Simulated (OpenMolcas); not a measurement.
**N, step by step**

We compute a series of 9 runs (ROHF/cc-pVDZ, CASSCF(5,4)/cc-pVDZ, CASPT2(5,4)/cc-pVDZ, CASPT2[IPEA 0](5,4)/cc-pVDZ, SC-NEVPT2(5,4)/cc-pVDZ, PC-NEVPT2(5,4)/cc-pVDZ, MC-PDFT[tPBE](5,4)/cc-pVDZ, MC-PDFT[ftPBE](5,4)/cc-pVDZ, and more) of N. 

The results are computed with OpenMolcas 26.06.

70 further runs of the same task are left out: 70 set aside as unsound or not needed.

### Step 1. The energy at ROHF/cc-pVDZ (run 1)

The input, step1.input:

```
&GATEWAY
BASLIB = $CurrDir
BASISSET
N.cc-pVDZ....
N1 0.000000 0.000000 0.000000 angstrom
End of Basis
&SEWARD
&SCF
UHF
SPIN = 4
PRORBITALS = 0
&RASSCF
FILEORB = $Project.UnaOrb
SPIN = 4
NACTEL = 3 0 0
INACTIVE = 2
RAS2 = 3
OUTORBITALS = Canonical
ORBLISTING = Few
```

The basis set cc-pVDZ is read from a file made from the Basis Set Exchange's data (not shown).

Run with:

```
$ export MOLCAS_MEM=1860
$ pymolcas step1.input > step1.log
```

What it wrote:

```text
--- Start Module: gateway ---
[...]
--- Stop Module: gateway /rc=_RC_ALL_IS_WELL_ ---
[...]
      Basis functions           14
[...]
--- Start Module: scf ---
[...]
       Convergence after   9 Iterations
[...]
::    Total SCF energy                                -54.3911145622
[...]
      Total spin, S                                     1.5010073934
[...]
--- Stop Module: scf /rc=_RC_ALL_IS_WELL_ ---
--- Start Module: rasscf ---
[...]
      Number of active orbitals                  3
[...]
      Spin quantum number                      1.5
[...]
      Active orbitals                            3
[...]
      Number of CSFs                             1
[...]
      Number of root(s) required                 1
[...]
      Convergence after  6 iterations
[...]
      printout of CI-coefficients larger than  0.05 for root  1
      energy=     -54.388414
      conf/sym  111     Coeff  Weight
             1  uuu   1.00000 1.00000
      Natural orbitals and occupation numbers for root  1
      sym 1:   1.000000   1.000000   1.000000
      ************************************************************************************************************************
      *                                                    Final results                                                     *
[...]
::    RASSCF root number  1 Total energy:    -54.38841424
[...]
      Total electronic charge=    7.000000
      Total            charge=   -0.000000
[...]
      Dipole Moment (debye):
      Origin of the operator (angstrom)=    0.0000    0.0000    0.0000
                   X=  3.7114E-16               Y=  1.4269E-16               Z= -1.9989E-16           Total=  4.4504E-16
      Quadrupole Moment (debye*angstrom):
[...]
--- Stop Module: rasscf /rc=_RC_ALL_IS_WELL_ ---
[...]
```

Wall time 2.7 s (1 thread of Intel Xeon Platinum 8259CL at 2.50GHz (Skylake/Cascade Lake), shared host); peak memory 0.37 GiB.

### Step 2. The N atom: a single-point energy at CASSCF(5,4)/cc-pVDZ (run 2)

The input, step2.inp:

```
* N CASSCF
>>> EXPORT MOLCAS_PRINT=2

&GATEWAY
 BasLib=$CurrDir
 BasisSet
 N.cc-pVDZ....
 N1 0.000000 0.000000 0.000000 angstrom
 End of Basis

&SEWARD

&RASSCF
 FileOrb=$CurrDir/step1.RasOrb
 Spin=4
 Nactel=5 0 0
 Inactive=1
 Ras2=4
 OrbListing=Few
```

The basis set cc-pVDZ is read from a file made from the Basis Set Exchange's data (not shown).

Run the same way, it converges to -54.38841 Eh (log not shown).

Runs 3 to 8 aren't shown in full; the table further down has their settings and results.

### Step 3. The N atom: the energy at MRCI(5,4)/cc-pVDZ (run 9)

The input, step9.inp:

```
* N MRCI

&GATEWAY
  BasLib = $CurrDir
  BasisSet
  N.cc-pVDZ....
  N1 0.000000 0.000000 0.000000 angstrom
  End of Basis

&SEWARD

&RASSCF
  FileOrb = $CurrDir/step2.RasOrb
  Spin = 4
  Nactel = 5 0 0
  Inactive = 1
  Ras2 = 4
  OrbListing = Few

&MOTRA
  LumOrb
  Frozen = 1

&GUGA
  Electrons = 5
  Spin = 4
  Inactive = 0
  Active = 4
  CIAll = 1

&MRCI
  SDCI
```

The basis set cc-pVDZ is read from a file made from the Basis Set Exchange's data (not shown).

Run with:

```
$ export MOLCAS_MEM=1860
$ pymolcas step9.inp > step9.log
```

What it wrote, shortened:

```text
--- Start Module: gateway ---
[...]
--- Stop Module: gateway /rc=_RC_ALL_IS_WELL_ ---
[...]
      Basis functions           14
[...]
      Number of active orbitals                  4
[...]
      Spin quantum number                      1.5
[...]
      Active orbitals                            4
[...]
      Number of CSFs                             4
[...]
      Number of root(s) required                 1
[...]
 ###    WARNING: Problems in orbital optimization.                           ###
 ###############################################################################
  Warning: In symmetry  1, orbital p=   2 has diagonal density matrix element D(p,p) close to two. (2 - D(p,p))=  0.000000E+00
[...]
      Convergence after  4 iterations
[...]
      printout of CI-coefficients larger than  0.05 for root  1
      energy=     -54.388414
      conf/sym  1111     Coeff  Weight
             1  2uuu   1.00000 1.00000
      Natural orbitals and occupation numbers for root  1
      sym 1:   2.000000   1.000000   1.000000   1.000000
      ************************************************************************************************************************
      *                                                    Final results                                                     *
[...]
::    RASSCF root number  1 Total energy:    -54.38841424
[...]
      Dipole Moment (debye):
      Origin of the operator (angstrom)=    0.0000    0.0000    0.0000
                   X= -4.1569E-15               Y=  1.4157E-13               Z=  1.0241E-13           Total=  1.7478E-13
      Quadrupole Moment (debye*angstrom):
[...]
      *** WARNING: Default frozen orbitals is overwritten by user input.
      *** Default values:   1
[...]
--- Start Module: guga ---
[...]
--- Stop Module: guga /rc=_RC_ALL_IS_WELL_ ---
--- Start Module: mrci ---
[...]
       (But an ACPF correction will be computed)
       USE THE DEFAULT ACPF G-VALUE GFAC=  0.40000000000000002
[...]
                      CI ENERGY:   -54.47714003
[...]
                ACPF CORRECTION:    -0.00162361
[...]
      Total electronic charge=    7.000000
      Total            charge=    0.000000
[...]
     ACPF CORRECTION:     -0.00162361
[...]
  CI State   1     Total energy:    -54.47714003     QDav:     -0.00273944     QACPF:     -0.00162361
[...]
--- Stop Module: mrci /rc=_RC_ALL_IS_WELL_ ---
[...]
```

Wall time 2.2 s (1 thread of Intel Xeon Platinum 8259CL at 2.50GHz (Skylake/Cascade Lake), shared host); peak memory 0.37 GiB.

### Step 4. The series

```tsv
run	level	active rule	inactive	energy (Eh)	dipole moment (D) of the reference	wall time
1	ROHF/cc-pVDZ	–	–	-54.388414	0.00	2.7 s
2	CASSCF(5,4)/cc-pVDZ	full valence	1	-54.388414	0.00	2 s
3	CASPT2(5,4)/cc-pVDZ	full valence	1	-54.465227	0.00	2.1 s
4	CASPT2[IPEA 0](5,4)/cc-pVDZ	full valence	1	-54.471374	0.00	2.1 s
5	SC-NEVPT2(5,4)/cc-pVDZ	full valence	1	-54.460254	0.00	2.1 s
6	PC-NEVPT2(5,4)/cc-pVDZ	full valence	1	-54.460307	0.00	2.1 s
7	MC-PDFT[tPBE](5,4)/cc-pVDZ	full valence	1	-54.515915	0.00	2.4 s
8	MC-PDFT[ftPBE](5,4)/cc-pVDZ	full valence	1	-54.528348	0.00	2.3 s
9	MRCI(5,4)/cc-pVDZ	full valence	1	-54.477140	0.00	2.2 s
```

### Step 5. What came out

| quantity | value |
| --- | --- |
| N atom, run 9: total energy | -54.47714 Eh |
| N atom, run 9: dipole moment (CASSCF density) | 0.00 D |

In words: Below the ROHF energy at the same shape and in the same basis (cc-pVDZ): CASSCF(5,4) +0.0 mEh; CASPT2(5,4) -76.8 mEh; CASPT2[IPEA 0](5,4) -83.0 mEh; SC-NEVPT2(5,4) -71.8 mEh; PC-NEVPT2(5,4) -71.9 mEh; MRCI(5,4) -88.7 mEh. Active-space methods hold only the correlation inside their space unless a perturbation or CI step follows. All runs together took 20 s, the longest 2.7 s.
